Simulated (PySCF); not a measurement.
# methyl butyrate (C₅H₁₀O₂): a tour of settings, part 2 of 2

PySCF 2.14.0. Atoms count from 0.

### 5 NMR shieldings: OPBE/pcSseg-1 in tetrahydrofuran

The job: settings as JSON, then the geometry in Å.

```
{"job": {"kind": "nmr", "xc": "OPBE", "basis": "pcSseg-1", "solvent": "tetrahydrofuran", "pop": true, "scf": {"aux": "def2-qzvpp-jkfit", "conv": 1e-08}}, "charge": 0, "multiplicity": 1}
C     -1.946509     0.705787     0.390768
C     -1.662023    -0.673853    -0.189273
C     -0.359002    -1.263377     0.360380
C      0.822531    -0.430303    -0.077530
O      1.146794    -0.225472    -1.216942
O      1.474177     0.075014     0.978542
C      2.599326     0.895632     0.697129
H     -1.983232     0.664600     1.477369
H     -1.170244     1.409986     0.100079
H     -2.900369     1.080576     0.027327
H     -1.584442    -0.605766    -1.275548
H     -2.483881    -1.350160     0.053155
H     -0.222592    -2.271098    -0.036207
H     -0.380075    -1.302840     1.449256
H      2.343247     1.642572    -0.057142
H      2.873113     1.372402     1.635004
H      3.426184     0.288330     0.323186
```

Level: GIAO OPBE/pcSseg-1 NMR shielding, non-relativistic, IEF-PCM tetrahydrofuran.

The log of the run:

```text
final grid: 132176 points
cycle   1  E = -346.6414490285  dE =  7.046e-01  |g| = 9.547e-01  |ddm| = 3.509e+00
cycle   2  E = -346.0839452845  dE =  5.575e-01  |g| = 1.908e+00  |ddm| = 2.022e+00
cycle   3  E = -346.7836970758  dE = -6.998e-01  |g| = 4.315e-01  |ddm| = 1.550e+00
cycle   4  E = -346.8206432758  dE = -3.695e-02  |g| = 1.166e-01  |ddm| = 3.538e-01
cycle   5  E = -346.8224694792  dE = -1.826e-03  |g| = 5.411e-02  |ddm| = 9.233e-02
cycle   6  E = -346.8230892216  dE = -6.197e-04  |g| = 1.067e-02  |ddm| = 4.423e-02
cycle   7  E = -346.8231128389  dE = -2.362e-05  |g| = 3.216e-03  |ddm| = 9.945e-03
cycle   8  E = -346.8231151392  dE = -2.300e-06  |g| = 7.865e-04  |ddm| = 3.071e-03
cycle   9  E = -346.8231152765  dE = -1.373e-07  |g| = 1.635e-04  |ddm| = 7.008e-04
cycle  10  E = -346.8231152821  dE = -5.604e-09  |g| = 5.785e-05  |ddm| = 1.577e-04
converged SCF energy = -346.8231152821

GIAO shielding tensors (ppm)
atom      isotropic    diamagn.    paramagn.     s11        s22        s33       span
  0 C      172.114     249.214     -77.100    160.275    168.839    187.228     26.953
  1 C      161.991     248.088     -86.097    156.683    158.302    170.988     14.305
  2 C      148.362     250.184    -101.822    134.982    146.197    163.908     28.927
  3 C       15.178     254.792    -239.615    -73.047     45.008     73.572    146.620
  4 O      -51.239     404.857    -456.096   -292.131   -188.558    326.972    619.102
  5 O      123.911     400.530    -276.619    -54.977    211.708    215.002    269.979
  6 C      135.151     244.854    -109.704    104.222    120.617    180.613     76.391
  7 H       30.844      30.630       0.214     27.205     28.788     36.539      9.334
  8 H       30.838      32.332      -1.494     26.522     30.855     35.138      8.616
  9 H       30.525      28.842       1.683     25.980     27.703     37.892     11.913
 10 H       29.766      31.439      -1.673     25.829     28.338     35.132      9.303
 11 H       29.925      29.600       0.325     25.093     28.259     36.423     11.330
 12 H       29.009      30.077      -1.068     25.316     27.326     34.386      9.070
 13 H       29.313      32.036      -2.723     25.746     29.280     32.913      7.166
 14 H       27.392      29.773      -2.381     23.800     25.784     32.591      8.791
 15 H       27.837      28.000      -0.163     24.192     26.230     33.089      8.896
 16 H       27.909      27.696       0.213     23.953     25.565     34.210     10.257
```

Wall time 18 s (1 thread of Intel Xeon Platinum 8488C, shared host); peak memory 0.74 GiB.

This run: δ C3 173.1, C6 53.1, C2 39.9, C1 26.3, H14 3.94, H12 2.49 ppm (means over like atoms).

### 6 TDDFT and polarisability: PBE0/6-31G*

The job, as its differences from that of step 5:

```diff
@@ -1,2 +1,2 @@
-{"job": {"kind": "nmr", "xc": "OPBE", "basis": "pcSseg-1", "solvent": "tetrahydrofuran", "pop": true, "scf": {"aux": "def2-qzvpp-jkfit", "conv": 1e-08}}, "charge": 0, "multiplicity": 1}
+{"job": {"kind": "uv", "xc": "PBE0", "basis": "6-31G*", "nstates": 3, "ntriplets": 5, "tda": false, "scf": {"aux": "cc-pvdz-ri", "max_cycle": 89}}, "charge": 0, "multiplicity": 1}
 C     -1.946509     0.705787     0.390768
```

With the program's defaults for keys left out, this is: TDDFT PBE0/6-31G*, vertical, gas phase, core orbitals frozen in the response.

The log of the run:

```text
final grid: 132176 points
cycle   1  E = -346.4628705096  dE =  8.939e-01  |g| = 8.825e-01  |ddm| = 3.640e+00
cycle   2  E = -346.1757803415  dE =  2.871e-01  |g| = 1.516e+00  |ddm| = 1.780e+00
cycle   3  E = -346.6050054020  dE = -4.292e-01  |g| = 2.652e-01  |ddm| = 1.266e+00
cycle   4  E = -346.6186719423  dE = -1.367e-02  |g| = 7.242e-02  |ddm| = 2.515e-01
cycle   5  E = -346.6195166212  dE = -8.447e-04  |g| = 2.348e-02  |ddm| = 5.883e-02
cycle   6  E = -346.6196400609  dE = -1.234e-04  |g| = 4.239e-03  |ddm| = 2.204e-02
cycle   7  E = -346.6196439669  dE = -3.906e-06  |g| = 1.051e-03  |ddm| = 4.246e-03
cycle   8  E = -346.6196442014  dE = -2.345e-07  |g| = 2.881e-04  |ddm| = 1.184e-03
cycle   9  E = -346.6196442203  dE = -1.896e-08  |g| = 6.022e-05  |ddm| = 3.245e-04
cycle  10  E = -346.6196442211  dE = -8.247e-10  |g| = 1.896e-05  |ddm| = 7.023e-05
converged SCF energy = -346.6196442211

Static polarisability (au): isotropic 57.179, principal 50.308 54.361 66.869

Singlet excitations
state   eV       nm        f      main configurations
  1   5.9288    209.1   0.00128   H->L 0.98
  2   8.2555    150.2   0.08874   H-1->L 0.89
  3   8.5782    144.5   0.00473   H-4->L 0.51, H-5->L 0.20, H-3->L 0.19

Triplet excitations (Tamm-Dancoff, eV): 5.3745 6.1009 8.0294 8.0683 8.7385
```

Wall time 12 s (1 thread of Intel Xeon Platinum 8488C, shared host); peak memory 0.58 GiB.

The run ended normally, but its values are not to be used for the molecule: the fitting basis cc-pvdz-ri is not made for Coulomb and exchange fitting here. Its HOMO lies at -7.58 eV, against -8.01 eV in step 3 (PBE0/def2-SVPD), a different level, so the two don't compare directly.

### 7 Side by side: NMR shifts

Shifts (ppm) of some atoms, chosen among heavy atoms and hydrogens apart, means over like atoms, with basis size and wall time:

```
                             run     C3    C6    C2    C1    C0   H14   H12  functions  time
                   PBE0/pcSseg-1  181.2  53.2  40.3  24.5  15.8  3.86  2.32        169  21 s
OPBE/pcSseg-1 in tetrahydrofuran  173.1  53.1  39.9  26.3  16.1  3.94  2.49        169  18 s
```

### 8 Outcome

What follows sums up all 2 parts.

```
                                                              quantity                                            value
                                ¹³C shifts against TMS (PBE0/pcSseg-1)                181.2, 53.2, 40.3, 24.5, 15.8 ppm
¹H shifts against TMS (PBE0/pcSseg-1, means over atoms taken as alike)                       3.86, 2.32, 1.74, 0.92 ppm
                                ¹⁷O shifts against H2O (PBE0/pcSseg-1)                                 427.4, 202.0 ppm
                                       lowest singlet (PBE0/def2-SVPD)                      5.92 eV (210 nm), f = 0.001
                              brightest single state of those computed                      state 3, 8.04 eV, f = 0.095
                                                        lowest triplet                                          5.39 eV
                            largest coupling of the table (PBE0/6-31G)  ¹J(C,H) C6–H14, 156.1 Hz (mean over like pairs)
                                              range of the shift of C3                               173.1 to 181.2 ppm
                                         property runs in this session  5, of which 0 failed and 1 gave unsound results
```

What this shows: Single values in the summary come from the first sound run of each kind (PBE0/pcSseg-1; PBE0/def2-SVPD; PBE0/6-31G), which need not be the best level. H14, H15, H16 (mean) (hydrogen on a methyl carbon bonded to O) lies farthest downfield among hydrogen, at 3.86 ppm; its carbon carries O, hence the downfield position. At PBE0/pcSseg-1: The largest span, 695 ppm, is at O4, where the paramagnetic term is -496 ppm. The first singlet state (HOMO→LUMO 0.93) lies at 5.92 eV and is weak; of the 6 states computed, the strongest absorption comes from state 3 at 8.04 eV. The lowest triplet lies 0.53 eV below the lowest singlet (triplets in Tamm-Dancoff, singlets in full TDDFT). At PBE0/def2-SVPD, states above −ε(HOMO) (8.01 eV) lie where TDDFT describes them poorly and they hang on the basis; the brightest is among them. In the run at PBE0/6-31G, the largest coupling of the table is C6–H14 (mean over like pairs), 156.1 Hz, of which the Fermi-contact term gives 154.8 Hz. Couplings across rotatable bonds belong to this one conformer; where others are populated, the observed values are averages, and the simulated multiplets take (2 J gauche + J anti)/3 across rotating chain bonds. Among the atoms with a shift in every run: Across the 2 runs the shift of C3 moves most, between 173.1 (OPBE/pcSseg-1 in tetrahydrofuran) and 181.2 ppm (PBE0/pcSseg-1). Each shift counts from a reference computed in the same medium, and that reference moves with the solvent too, so shifts and shieldings show the solvent's effect differently. Couplings from bases without tight functions are rough.
